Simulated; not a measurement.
A first try at a search for lower mean-field states of BGe (charge -1), using the program's Python interface.

`run_states.py`
```python
'''Restricted and unrestricted solutions of BGe(-), stretched and not.'''

import warnings

import dft as az
import numpy as np


def main() -> None:
    warnings.simplefilter('ignore', az.DeckWarning)

    geometry_ang = [
        ('Ge', (0.0, 0.0, 0.0)),
        ('B', (0.0, 0.0, 2.075)),
    ]
    geometry = az.Crystal.molecule()
    for symbol, xyz in geometry_ang:
        geometry = geometry.atom(symbol, xyz)
    symbols = [site.symbol for site in geometry.cartesian_sites]

    start = np.array([site.position_ang for site in geometry.cartesian_sites])
    for factor in [1.0, 1.25, 1.6]:
        xyz = (start - start.mean(axis=0)) * factor
        scaled = az.Crystal.molecule()
        for symbol, place in zip(symbols, xyz):
            scaled = scaled.atom(symbol, place.tolist())
        calculation = (
            scaled.calculation()
            .basis(gaussian='def2-SVP')
            .functional('HF')
            .charge(-1)
            .spin('collinear', total=2)
        )
        for search in ('off', 'standard'):
            try:
                rep = calculation.scf(lower_state_search=search).report
            except az.DftError as error:
                print(f'x{factor} search {search}: {type(error).__name__}')
                continue
            state = rep['mean_field']['state']
            print(f'all distances x{factor}, search {search:8s} E = {rep["free_energy_ev"]:.5f} eV  <S^2> = {abs(state["spin_squared"]):.3f}  other states met: {len(rep["mean_field"]["others"])}')


if __name__ == '__main__':
    main()
```

Running `python run_states.py` prints:
```text
Traceback (most recent call last):
  File "run_states.py", line 45, in <module>
    main()
    ~~~~^^
  File "run_states.py", line 36, in main
    rep = calculation.scf(lower_state_search=search).report
          ^^^^^^^^^^^^^^^^^^^^^^^^^^^^^^^^^^^^^^^^^^^^^^^^^
AttributeError: 'Calculation' object has no attribute 'report'
```

Find the fault and give the corrected script.

The fault: the calculation is never run. Mended:

The script, `run_states.py`:
```python
'''Restricted and unrestricted solutions of BGe(-), stretched and not.'''

import warnings

import dft as az
import numpy as np


def main() -> None:
    warnings.simplefilter('ignore', az.DeckWarning)

    geometry_ang = [
        ('Ge', (0.0, 0.0, 0.0)),
        ('B', (0.0, 0.0, 2.075)),
    ]
    geometry = az.Crystal.molecule()
    for symbol, xyz in geometry_ang:
        geometry = geometry.atom(symbol, xyz)
    symbols = [site.symbol for site in geometry.cartesian_sites]

    start = np.array([site.position_ang for site in geometry.cartesian_sites])
    for factor in [1.0, 1.25, 1.6]:
        xyz = (start - start.mean(axis=0)) * factor
        scaled = az.Crystal.molecule()
        for symbol, place in zip(symbols, xyz):
            scaled = scaled.atom(symbol, place.tolist())
        calculation = (
            scaled.calculation()
            .basis(gaussian='def2-SVP')
            .functional('HF')
            .charge(-1)
            .spin('collinear', total=2)
        )
        for search in ('off', 'standard'):
            try:
                rep = calculation.scf(lower_state_search=search).run(threads=1).report
            except az.DftError as error:
                print(f'x{factor} search {search}: {type(error).__name__}')
                continue
            state = rep['mean_field']['state']
            print(f'all distances x{factor}, search {search:8s} E = {rep["free_energy_ev"]:.5f} eV  <S^2> = {abs(state["spin_squared"]):.3f}  other states met: {len(rep["mean_field"]["others"])}')


if __name__ == '__main__':
    main()
```

The mended script runs so:

```console
$ python run_states.py
all distances x1.0, search off      E = -57134.14355 eV  <S^2> = 2.602  other states met: 0
all distances x1.0, search standard E = -57134.17716 eV  <S^2> = 2.357  other states met: 12
all distances x1.25, search off      E = -57133.43562 eV  <S^2> = 2.946  other states met: 0
all distances x1.25, search standard E = -57133.43562 eV  <S^2> = 2.946  other states met: 10
all distances x1.6, search off      E = -57132.90391 eV  <S^2> = 3.049  other states met: 0
all distances x1.6, search standard E = -57132.90391 eV  <S^2> = 3.049  other states met: 10
```

What to keep in mind:
- Total energies depend on the basis set; only differences at equal settings carry meaning.
- The count of other states can hold repeated and symmetry-equivalent ends of the search; scaling all distances is a test, and for more than two atoms no physical path.
- The species is open-shell (spin multiplicity 3).
- The expectation value of S² is noticeably off S(S+1) in at least one run, so that state is spin-contaminated.
- The spin state was assumed, and another may lie lower.
- Anions want diffuse functions, which this basis lacks.
- Finished in 12 s on 1 thread of Arm Neoverse V1, on a shared host, peak memory 0.17 GiB.

(Lines on the test bed's own set-up are left out of the output.)
